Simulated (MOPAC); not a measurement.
**PM6-DH+ run of C5H12O2 (2,2-dimethoxypropane)**

What is the vertical ionisation energy of C5H12O2 (2,2-dimethoxypropane) at PM6-DH+? 

The results are computed with MOPAC 23.2.5.

4 further runs of the same task are left out: 2 that didn't finish, 2 set aside as unsound or not needed.

## Step 1: The system as given

C5H12O2: 19 atoms, total charge 0, spin state singlet. As SMILES, `COC(C)(C)OC`. The shape was relaxed beforehand at PM6-DH+. This is one conformer, not always the lowest.

Some bond lengths: C1–O2 1.440 Å, O2–C3 1.437 Å, C3–C4 1.523 Å, C3–C5 1.523 Å, C3–O6 1.437 Å, O6–C7 1.440 Å, C1–H8 1.095 Å, C1–H9 1.095 Å, C1–H10 1.093 Å, C4–H11 1.096 Å, C4–H12 1.099 Å, C4–H13 1.095 Å, C5–H14 1.095 Å, C5–H15 1.096 Å, C5–H16 1.099 Å, C7–H17 1.093 Å. Some angles: C1–O2–C3 116.7°, O2–C3–C4 113.8°, O2–C3–C5 103.0°, O2–C3–O6 108.0°, C4–C3–C5 115.3°, C4–C3–O6 103.0°, C5–C3–O6 113.8°, C3–O6–C7 116.7°, O2–C1–H8 103.0°, O2–C1–H9 110.6°.

## Step 2: Vibrational wavenumbers at PM6-DH+

c5h12o2.mop

```
THERMO FORCE PM6-DH+ AUX(PRECISION=6) THREADS=1
frequencies of C5H12O2
COC(C)(C)OC
C      1.275472 1    -1.658840 1    -0.413150 1
O      0.904215 1    -0.628159 1     0.521872 1
C      0.121439 1     0.460372 1     0.004424 1
C      0.744601 1     1.146115 1    -1.203832 1
C     -0.079602 1     1.349294 1     1.224178 1
O     -1.098940 1    -0.083629 1    -0.524799 1
C     -1.937584 1    -0.806157 1     0.396648 1
H      1.580982 1    -2.484586 1     0.238400 1
H      0.419947 1    -1.941147 1    -1.035712 1
H      2.112807 1    -1.310409 1    -1.023478 1
H      0.310229 1     2.139554 1    -1.365072 1
H      0.563331 1     0.571497 1    -2.122808 1
H      1.826665 1     1.258258 1    -1.075007 1
H     -0.958686 1     1.990972 1     1.099888 1
H      0.793790 1     1.988332 1     1.398592 1
H     -0.215479 1     0.748555 1     2.134218 1
H     -2.493732 1    -0.095973 1     1.014185 1
H     -2.610182 1    -1.361717 1    -0.265670 1
H     -1.338540 1    -1.484981 1     1.012744 1
```

Launch:

```bash
$ mopac c5h12o2.mop
```

c5h12o2.out:

```text
MOPAC v23.2.5
PM6-DH+ CALCULATION RESULTS
[...]
           Empirical Formula: C5 H12 O2  =    19 atoms
      MOLECULAR POINT GROUP   :   C2
[...]
 DIPOLE           X         Y         Z       TOTAL
 POINT-CHG.    -0.128    -0.070     0.136     0.200
 HYBRID         0.115     0.063    -0.128     0.183
 SUM           -0.013    -0.007     0.009     0.018
          GRADIENT NORM =   0.04888
[...]
          ZERO POINT ENERGY      94.796 KCAL/MOL
[...]
 FREQUENCY           112.28         C  1 -- H  9         +11.8% (309.8%)     23.3%
[...]
 FREQUENCY           118.52         O  6 -- C  7         +13.6% (428.8%)      0.1%
[...]
 FREQUENCY          2758.64         C  7 -- H 18         +22.6% ( 45.8%)     97.6%
[...]
 FREQUENCY          2758.87         C  1 -- H  8         +23.0% ( 46.1%)     97.7%
[...]
 FREQUENCY          2789.41         C  5 -- H 15         +17.9% ( 40.8%)     96.3%
[...]
 FREQUENCY          2793.44         C  4 -- H 11         +18.4% ( 41.3%)     96.0%
[...]
   TEMP. (K)   PARTITION FUNCTION   H.O.F.    ENTHALPY  HEAT CAPACITY ENTROPY
                                   KCAL/MOL   CAL/MOLE    CAL/K/MOL  CAL/K/MOL
 298.00  VIB.     0.4885D+03                  4456.5691    28.6242    27.2584
         ROT.     0.1155D+06                   888.2803     2.9808    26.1453
         INT.     0.5641D+08                  5344.8494    31.6050    53.4037
         TRA.     0.1028D+28                  1480.4672     4.9680    39.8369
         TOT.                     -110.613    6825.3165    36.5730    93.2407
 200.00  VIB.     0.3937D+02                  2080.9823    20.1375    17.7038
         ROT.     0.6349D+05                   596.1613     2.9808    24.9567
[...]
           FORCE CONSTANT IN CARTESIAN COORDINATES (Millidynes/A)
    ATOM   CHEMICAL       X               Y               Z
   NUMBER   SYMBOL  FORCE CONSTANT  FORCE CONSTANT  FORCE CONSTANT
      1       C        6.508181        6.639321        6.116195
      2       O        7.111362        5.298550        1.126108
      3       C        8.163864        7.354173        7.267608
      4       C        6.437318        6.742498        6.994644
      5       C        7.174516        6.549935        6.450008
      6       O        1.890508        4.018789        7.626723
      7       C        6.242143        6.487416        6.534138
      8       H        0.977503        3.625617        0.789192
      9       H        1.250394        2.062175        2.059711
     10       H        1.175847        0.680352        3.518507
[...]
 * JOB ENDED NORMALLY *
[...]
```

It took 0.44 s on 1 thread of Arm Neoverse N1, shared host.

## Step 3: The doublet cation: the energy at PM6-DH+

input.mop

```
PM6-DH+ UHF 1SCF DISP CHARGE=1 DOUBLET AUX(PRECISION=9) THREADS=1


C      1.275472 1    -1.658840 1    -0.413150 1
O      0.904215 1    -0.628159 1     0.521872 1
C      0.121439 1     0.460372 1     0.004424 1
C      0.744601 1     1.146115 1    -1.203832 1
C     -0.079602 1     1.349294 1     1.224178 1
O     -1.098940 1    -0.083629 1    -0.524799 1
C     -1.937584 1    -0.806157 1     0.396648 1
H      1.580982 1    -2.484586 1     0.238400 1
H      0.419947 1    -1.941147 1    -1.035712 1
H      2.112807 1    -1.310409 1    -1.023478 1
H      0.310229 1     2.139554 1    -1.365072 1
H      0.563331 1     0.571497 1    -2.122808 1
H      1.826665 1     1.258258 1    -1.075007 1
H     -0.958686 1     1.990972 1     1.099888 1
H      0.793790 1     1.988332 1     1.398592 1
H     -0.215479 1     0.748555 1     2.134218 1
H     -2.493732 1    -0.095973 1     1.014185 1
H     -2.610182 1    -1.361717 1    -0.265670 1
H     -1.338540 1    -1.484981 1     1.012744 1
```

Launch:

```bash
$ mopac input.mop
```

input.out, shortened:

```text
MOPAC v23.2.5
PM6-DH+ CALCULATION RESULTS
[...]
           Empirical Formula: C5 H12 O2  =    19 atoms
      MOLECULAR POINT GROUP   :   C2
[...]
     SCF FIELD WAS ACHIEVED
[...]
                              SUM =        108.17983 KCAL/MOL = FINAL HEAT OF FORMATION
          TOTAL ENERGY            =      -1349.80066 EV
          ELECTRONIC ENERGY       =      -6231.03624 EV
          CORE-CORE REPULSION     =       4881.23558 EV
          COSMO AREA              =        150.16 SQUARE ANGSTROMS
          COSMO VOLUME            =        148.22 CUBIC ANGSTROMS
          IONIZATION POTENTIAL    =         15.299653 EV
          ALPHA SOMO LUMO (EV)    =        -15.366 -5.275
          BETA  SOMO LUMO (EV)    =        -15.300 -8.789
          NO. OF ALPHA ELECTRONS  =         22
          NO. OF BETA  ELECTRONS  =         21
          MOLECULAR WEIGHT        =        104.1486         POINT GROUP:  C2
[...]
                             CARTESIAN COORDINATES
   1    C        1.275472000    -1.658840000    -0.413150000
[...]
              NET ATOMIC CHARGES AND DIPOLE CONTRIBUTIONS
  ATOM NO.   TYPE          CHARGE      No. of ELECS.   s-Pop       p-Pop
    1          C          -0.220052        4.2201     1.10825     3.11180
    2          O          -0.376528        6.3765     1.86486     4.51167
    3          C           0.398907        3.6011     1.12574     2.47535
    4          C          -0.569166        4.5692     1.10155     3.46762
    5          C          -0.535780        4.5358     1.10051     3.43527
    6          O           0.157015        5.8430     1.89015     3.95283
    7          C          -0.323356        4.3234     1.13359     3.18977
    8          H           0.194784        0.8052     0.80522
    9          H           0.132948        0.8671     0.86705
   10          H           0.169576        0.8304     0.83042
   11          H           0.208803        0.7912     0.79120
   12          H           0.197419        0.8026     0.80258
[...]
 DIPOLE           X         Y         Z       TOTAL
 POINT-CHG.    -3.541    -0.431    -0.434     3.593
 HYBRID        -0.068    -0.010    -0.092     0.115
 SUM           -3.608    -0.441    -0.526     3.673
[...]
                    (S**2)  =    0.775177
[...]
 * JOB ENDED NORMALLY *
[...]
```

Wall time 0.16 s (1 thread of Arm Neoverse N1, shared host).

## Step 4: Results

At PM6-DH+:

```
                                          quantity            value
                 run 2, PM6-DH+: heat of formation  -110.6 kcal/mol
        run 2, PM6-DH+: lowest harmonic wavenumber         112 cm⁻¹
       run 2, PM6-DH+: highest harmonic wavenumber        2793 cm⁻¹
                 run 2, PM6-DH+: zero-point energy     396.6 kJ/mol
                      doublet cation: total energy     -49.60426 Eh
        doublet cation: HOMO energy (over α and β)        -15.30 eV
        doublet cation: LUMO energy (over α and β)         -8.79 eV
                 doublet cation: dispersion energy     -6.20 kJ/mol
                 doublet cation: heat of formation   108.2 kcal/mol
                              doublet cation: ⟨S²⟩            0.775
vertical ionisation energy (to the doublet cation)         9.488 eV
```

**Reading.** Removing an electron at fixed nuclei costs 9.49 eV (915 kJ/mol). All 51 modes (run 2, PM6-DH+) are real, so the shape is a minimum at this level.
